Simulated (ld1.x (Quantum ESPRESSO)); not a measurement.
# Pseudopotential generation for astatine: PAW, PBE

Do these settings give a usable potential? It is generated, then checked for transferability, scattering, ghosts and hardness.

Program: ld1.x (Quantum ESPRESSO) 7.5. Reference atom: PBE, scalar-relativistic, spherical and spin-unpolarised. All values are calculated.

**1. The atom and the settings**

Typed settings, in words:

```json
{
 "element": "astatine (At, Z = 85)",
 "type": "PAW",
 "frozen core": "[Xe] 4f14 5d10",
 "valence charge": "7",
 "reference configuration": "6s1.5 6p5.5",
 "partial waves": "6s (bound): rcut 1.35, rcutus 1.65 bohr; 6s channel at 1.45 Ry: rcut 1.35, rcutus 1.65 bohr; 6p (bound): rcut 2.10, rcutus 2.50 bohr; 6p channel at 0.05 Ry: rcut 2.10, rcutus 2.50 bohr",
 "local potential": "all-electron potential smoothed inside 2.35 bohr (lloc = -1)",
 "core correction": "a·sin(br)/r model core inside 1.40 bohr",
 "augmentation charge": "PSQ, inside the norm-conserving radii"
}
```

**2. Generating the potential**

Input file At.in:

```
 &input
   title='At', zed=85., rel=1, dft='PBE', iswitch=3,
   config='[Xe] 4f14 5d10 6s1.5 6p5.5',
   nld=2, rlderiv=2.70, eminld=-3.0, emaxld=5.0, deld=0.02
 /
 &inputp
   pseudotype=3, lpaw=.true., tm=.true., lloc=-1, rcloc=2.35,
   nlcc=.true., rcore=1.40,
   which_augfun='PSQ', rmatch_augfun_nc=.true.,
   file_pseudopw='At.UPF', file_wfcaegen='ae.wfc', file_wfcncgen='nc.wfc', file_beta='beta', file_chi='chi', file_wfcusgen='us.wfc'
 /
4
6S  1  0   1.50   0.00  1.35  1.65  0.0
6S  1  0   0.00   1.45  1.35  1.65  0.0
6P  2  1   5.50   0.00  2.10  2.50  0.0
6P  2  1   0.00   0.05  2.10  2.50  0.0
 &test
   configts(1)='6s1.5 6p5.5'
 /
```

Command:

```sh
ld1.x < At.in > At.out
```

The output, At.out (without the banner and most projector matrices):

```text
     Program LD1 v.7.5
     --------------------------- All-electron run ----------------------------

     At
     scalar relativistic calculation

     atomic number is 85.00
     dft =PBE   lsd =0 sic =0 latt =0  beta=0.20 tr2=1.0E-14
     Exchange-correlation= PBE
                           (   1   4   3   4   0   0   0)
     mesh =1285 r(mesh) = 100.21809 a.u. xmin = -7.00 dx = 0.01250
     1 Ry =  13.60569312 eV, c = 137.03599908

     n l     nl                  e(Ry)          e(Ha)          e(eV)
     1 0     1S 1( 2.00)     -7051.8786     -3525.9393    -95945.6966
     2 0     2S 1( 2.00)     -1278.4625      -639.2312    -17394.3678
     2 1     2P 1( 6.00)     -1086.9216      -543.4608    -14788.3217
     3 0     3S 1( 2.00)      -311.9776      -155.9888     -4244.6718
     3 1     3P 1( 6.00)      -257.6579      -128.8290     -3505.6144
     4 0     4S 1( 2.00)       -73.5298       -36.7649     -1000.4241
     4 1     4P 1( 6.00)       -55.7475       -27.8738      -758.4839
     3 2     3D 1(10.00)      -204.9022      -102.4511     -2787.8368
     5 0     5S 1( 2.00)       -13.7719        -6.8860      -187.3766
     5 1     5P 1( 6.00)        -8.6485        -4.3242      -117.6686
     4 2     4D 1(10.00)       -35.9815       -17.9908      -489.5538
     4 3     4F 1(14.00)       -14.3585        -7.1793      -195.3575
     5 2     5D 1(10.00)        -2.9696        -1.4848       -40.4032
     6 0     6S 1( 1.50)        -1.4590        -0.7295       -19.8510
     6 1     6P 1( 5.50)        -0.5132        -0.2566        -6.9824

     final scf error:  5.3E-16 reached in  26 iterations

     Etot =  -45735.390809 Ry,  -22867.695404 Ha, -622261.692207 eV

     Ekin =   52287.756174 Ry,   26143.878087 Ha,  711411.164594 eV
     Encl = -114632.806422 Ry,  -57316.403211 Ha,-1559658.786004 eV
     Eh   =   17431.853345 Ry,    8715.926672 Ha,  237172.447176 eV
     Exc  =    -822.193906 Ry,    -411.096953 Ha,  -11186.517973 eV

     normalization and overlap integrals

     s(1S/1S) =  1.000000  <r> =   0.0153  <r2> =    0.0003  r(max) =   0.0093
     s(2S/2S) =  1.000000  <r> =   0.0643  <r2> =    0.0049  r(max) =   0.0541
     s(2P/2P) =  1.000000  <r> =   0.0588  <r2> =    0.0042  r(max) =   0.0454
     s(3S/3S) =  1.000000  <r> =   0.1659  <r2> =    0.0315  r(max) =   0.1526
     s(3P/3P) =  1.000000  <r> =   0.1685  <r2> =    0.0329  r(max) =   0.1545
     s(4S/4S) =  1.000000  <r> =   0.3632  <r2> =    0.1488  r(max) =   0.3438
     s(4P/4P) =  1.000000  <r> =   0.3884  <r2> =    0.1713  r(max) =   0.3614
     s(3D/3D) =  1.000000  <r> =   0.1528  <r2> =    0.0273  r(max) =   0.1265
     s(5S/5S) =  1.000000  <r> =   0.7884  <r2> =    0.6955  r(max) =   0.7370
     s(5P/5P) =  1.000000  <r> =   0.8948  <r2> =    0.9005  r(max) =   0.8248
     s(4D/4D) =  1.000000  <r> =   0.4064  <r2> =    0.1903  r(max) =   0.3706
     s(4F/4F) =  1.000000  <r> =   0.4177  <r2> =    0.2071  r(max) =   0.3270
     s(5D/5D) =  1.000000  <r> =   1.1208  <r2> =    1.4423  r(max) =   0.9703
     s(6S/6S) =  1.000000  <r> =   1.9446  <r2> =    4.2617  r(max) =   1.7029
     s(6P/6P) =  1.000000  <r> =   2.6066  <r2> =    7.8058  r(max) =   2.1594

     ------------------------ End of All-electron run ------------------------

     --------------------- Generating PAW atomic setup --------------------

      Generating local potential from pseudized AE potential:
      Matching radius rcloc =   2.3500

      Local pseudo, rcloc= 2.357 Estimated cut-off energy=     4.53 Ry

      Computing core charge for nlcc:

       r > 1.41 : true rho core
       r < 1.41 : rho core = a sin(br)/r    a=  11.81  b=   1.88

      Integrated core pseudo-charge :  11.88
      Wfc-us  6S rcutus= 1.661  Estimated cut-off energy=    15.85 Ry
      Wfc-us  6S rcutus= 1.661  Estimated cut-off energy=    19.98 Ry
      Wfc-us  6P rcutus= 2.478  Estimated cut-off energy=    12.58 Ry
      Wfc-us  6P rcutus= 2.478  Estimated cut-off energy=    13.81 Ry

     Required augmentation: PSQ   radius:    2.500000

     Q pseudized with Bessel functions
     Expected ecutrho=     104.5915 due to l1=  0   l2=  1

     Estimated PAW energy = -837.762229 Ryd

     The PAW screened D coefficients
     0.80437     0.86017     0.00000     0.00000
     0.86017     0.89409     0.00000     0.00000
     0.00000     0.00000     0.88997     0.68680
     0.00000     0.00000     0.68680     0.53178

     The PAW descreened D coefficients (US)
     1.07814     1.03552     0.00000     0.00000
     1.03552     0.98113     0.00000     0.00000
     0.00000     0.00000     0.33807     0.23414
     0.00000     0.00000     0.23414     0.16091

     ------------------- End of pseudopotential generation -------------------

     [... the all-electron block is printed once more ...]


     Computing logarithmic derivative in   2.68752
     Computing logarithmic derivative in   2.68752
     Computing the partial wave expansion
     R is outside the sphere for l=    0 j= 0.00
     R is outside the sphere for l=    0 j= 0.00
     R is outside the sphere for l=    1 j= 0.00
     R is outside the sphere for l=    1 j= 0.00

     ---------------------- Testing the pseudopotential ----------------------

     At
     scalar relativistic calculation

     atomic number is 85.00   valence charge is  7.00
     dft = SLA  PW   PBX  PBC   lsd =0 sic =0 latt =0  beta=0.20 tr2=1.0E-14
     mesh =1285 r(mesh) = 100.21809 xmin = -7.00 dx = 0.01250

     n l     nl             e AE (Ry)        e PS (Ry)    De AE-PS (Ry)
     1 0     6S   1( 1.50)       -1.45902       -1.45902        0.00000
     2 1     6P   1( 5.50)       -0.51320       -0.51320        0.00000

     eps = 1.7E-15  iter =  3

     Etot =  -45735.390809 Ry,  -22867.695404 Ha, -622261.692207 eV
     Etotps =  -837.762240 Ry,    -418.881120 Ha,  -11398.335947 eV

     Ekin =      52.963074 Ry,      26.481537 Ha,     720.599336 eV
     Encl =     -86.519298 Ry,     -43.259649 Ha,   -1177.155020 eV
     Ehrt =      17.987887 Ry,       8.993943 Ha,     244.737670 eV
     Ecxc =    -822.193903 Ry,    -411.096952 Ha,  -11186.517933 eV
     (Ecc =     -17.126335 Ry,      -8.563168 Ha,    -233.015661 eV)

     ---------------------- End of pseudopotential test ----------------------
```

It took 0.8 s on 1 thread of Neoverse-V2, shared host. This counts the later configuration tests of the new file too.

All-electron and pseudo partial waves u(r) = r·R(r), from the program's wave files:

```tsv
r (bohr)	6s AE	6s PS
0.125	-0.2089	0.0108
0.250	0.2594	0.0284
0.375	0.1195	0.0586
0.500	-0.2786	0.1054
0.625	-0.4443	0.1707
0.750	-0.3517	0.2535
0.875	-0.1176	0.3504
1.000	0.1524	0.4557
1.125	0.3963	0.5619
1.250	0.5875	0.6608
1.375	0.7211	0.7445
1.500	0.8022	0.8061
1.625	0.8403	0.8403
1.750	0.8454	0.8454
1.875	0.8263	0.8263
2.000	0.7904	0.7904
2.125	0.7437	0.7437
2.250	0.6907	0.6907
2.375	0.6347	0.6347
2.500	0.5783	0.5783
2.625	0.5231	0.5231
2.750	0.4705	0.4705
2.875	0.4210	0.4210
3.000	0.3751	0.3751
3.125	0.3330	0.3330
3.250	0.2946	0.2946
```

**3. Testing the new file in other configurations**

Input file At.test.in:

```
 &input
   title='At', zed=85., rel=1, dft='PBE', iswitch=2,
   config='[Xe] 4f14 5d10 6s1.5 6p5.5'
 /
 &test
   file_pseudo='At.UPF', nconf=8,
   configts(1)='6s1.5 6p5.5',
   configts(2)='6s2 6p5',
   configts(3)='6s2 6p4',
   configts(4)='6s2 6p3',
   configts(5)='6s2 6p4.5',
   configts(6)='6s1 6p5',
   configts(7)='6s2 6p5.3',
   configts(8)='6s1 6p6'
 /
```

Command:

```sh
ld1.x < At.test.in > At.test.out
```

At.test.out, the pseudopotential blocks:

```text
     ---------------------- Testing the pseudopotential ----------------------

     At
     scalar relativistic calculation

     atomic number is 85.00   valence charge is  7.00
     dft =SLA  PW   PBX  PBC   lsd =0 sic =0 latt =0  beta=0.20 tr2=1.0E-14
     mesh =1285 r(mesh) = 100.21809 xmin = -7.00 dx = 0.01250

     n l     nl             e AE (Ry)        e PS (Ry)    De AE-PS (Ry)
     1 0     6S   1( 1.50)       -1.45902       -1.45902        0.00000
     2 1     6P   1( 5.50)       -0.51320       -0.51320        0.00000

     eps = 1.7E-15  iter =  3

     Etot =  -45735.390809 Ry,  -22867.695404 Ha, -622261.692207 eV
     Etotps =  -837.762240 Ry,    -418.881120 Ha,  -11398.335947 eV

     Ekin =      52.963074 Ry,      26.481537 Ha,     720.599336 eV
     Encl =     -86.519298 Ry,     -43.259649 Ha,   -1177.155020 eV
     Ehrt =      17.987887 Ry,       8.993943 Ha,     244.737670 eV
     Ecxc =    -822.193903 Ry,    -411.096952 Ha,  -11186.517933 eV
     (Ecc =     -17.126335 Ry,      -8.563168 Ha,    -233.015661 eV)

     ---------------------- End of pseudopotential test ----------------------
```

7 tests gave no usable energy difference (6s2 6p5; 6s2 6p4; 6s2 6p3; 6s2 6p4.5; others); the test run stopped with "negative rho".

**4. Scattering by logarithmic derivatives**

Taken from the files of the generation run. The phase is arctan(r·u′/u) with u = r·R, unwrapped, with energies in Ry. A pole is an energy at which the radial function vanishes at the test radius. The pseudo phase is shifted by a multiple of π to meet the all-electron one at the reference energy. Levels narrower than the energy grid can be missing from the poles. The last column is the largest difference on the grid between −1 and +1 Ry.

| channel | radius (bohr) | reference (Ry) | poles AE | poles PS | window around the reference with phases within 0.05 rad (Ry) | largest difference near zero (rad) |
| --- | --- | --- | --- | --- | --- | --- |
| s | 2.69 | -1.46 | -0.75 | -0.75 | the whole range | 0.000 |
| p | 2.69 | -0.51 | 0.98 | 0.98 | below 3.5 | 0.000 |

Phases (rad) along the scan:

```tsv
E (Ry)	p AE	p PS	s AE	s PS
-3.00	1.304	1.303	1.239	1.239
-2.52	1.261	1.261	1.122	1.122
-2.04	1.192	1.192	0.705	0.705
-1.56	1.057	1.056	-0.966	-0.966
-1.08	0.680	0.680	-1.466	-1.465
-0.60	-0.509	-0.509	-1.604	-1.604
-0.12	-1.232	-1.232	-1.680	-1.680
0.36	-1.448	-1.448	-1.741	-1.741
0.84	-1.549	-1.549	-1.806	-1.806
1.32	-1.614	-1.614	-1.892	-1.892
1.80	-1.666	-1.667	-2.035	-2.035
2.28	-1.716	-1.720	-2.341	-2.342
2.76	-1.775	-1.784	-3.117	-3.117
3.24	-1.856	-1.882	-3.965	-3.965
3.72	-1.995	-2.089	-4.311	-4.311
4.20	-2.305	-2.825	-4.462	-4.462
4.68	-3.144	-4.103	-4.545	-4.545
```

**5. Plane-wave convergence, by spherical Bessel functions**

A separate test, outside the generator: the pseudo-atom's Hamiltonian at the reference potential is diagonalised in spherical Bessel functions j_l(qr) that vanish at 20 bohr, with q² up to the cutoff.

All-electron valence levels (Ry): 6s -1.4590, 6p -0.5132. The lowest levels of each channel (Ry) by cutoff; the last column sums, over occupied levels, occupation times the distance from the level at 400 Ry. A positive value at high cutoff is not a bound level.

```tsv
cutoff (Ry)	s #1	s #2	p #1	d #1	f #1	Σ f·Δε (mRy)
8	-4.9552	-1.3066	-0.5115	-0.0638	0.1142	239.3
12	-6.5281	-1.4448	-0.5132	-0.1009	0.1142	22.6
15	-7.1403	-1.4557	-0.5133	-0.1084	0.1142	5.5
18	-7.7441	-1.4576	-0.5134	-0.1127	0.1142	2.6
21	-7.9502	-1.4577	-0.5134	-0.1136	0.1142	2.4
30	-8.0609	-1.4588	-0.5134	-0.1141	0.1142	0.7
40	-8.1077	-1.4590	-0.5134	-0.1141	0.1142	0.4
400	-8.1694	-1.4592	-0.5134	-0.1141	0.1142	0.0
```

The sum stays within 10 mRy from 15 Ry and within 1 mRy from 30 Ry. The sum leaves out empty levels, which can need more. Ghost test: ghost states, bound below the all-electron valence or empty levels of the same l: s at -111.2 eV, d at -1.55 eV.

**6. Results**

| quantity | value |
| --- | --- |
| cutoffs for 10 and 1 mRy, occupied levels | 15 Ry and 30 Ry |
| bound ghosts | s at -111.15 eV, d at -1.55 eV |
| configuration tests | no usable energy difference |
| largest phase difference near zero energy, channels read | 0.000 rad |
| lowest eigenvalue of the overlap (Bessel basis) | 0.510 (p) |
| density cutoff estimated by the generator | 105 Ry |

What this shows: It has a bound ghost (s, d), a state that the atom doesn't have, and that rules the file out. The test run broke off, so later configurations gave nothing; no test gave an energy difference. By its cutoff, 15 Ry for the looser tolerance, it is soft on the atom at that tolerance. The slowest occupied level is 6s: taken alone it needs 30 Ry to come within 1 mRy, against 10 Ry for 6p. Near zero energy the phases of the channels with partial waves agree within 0.001 rad.
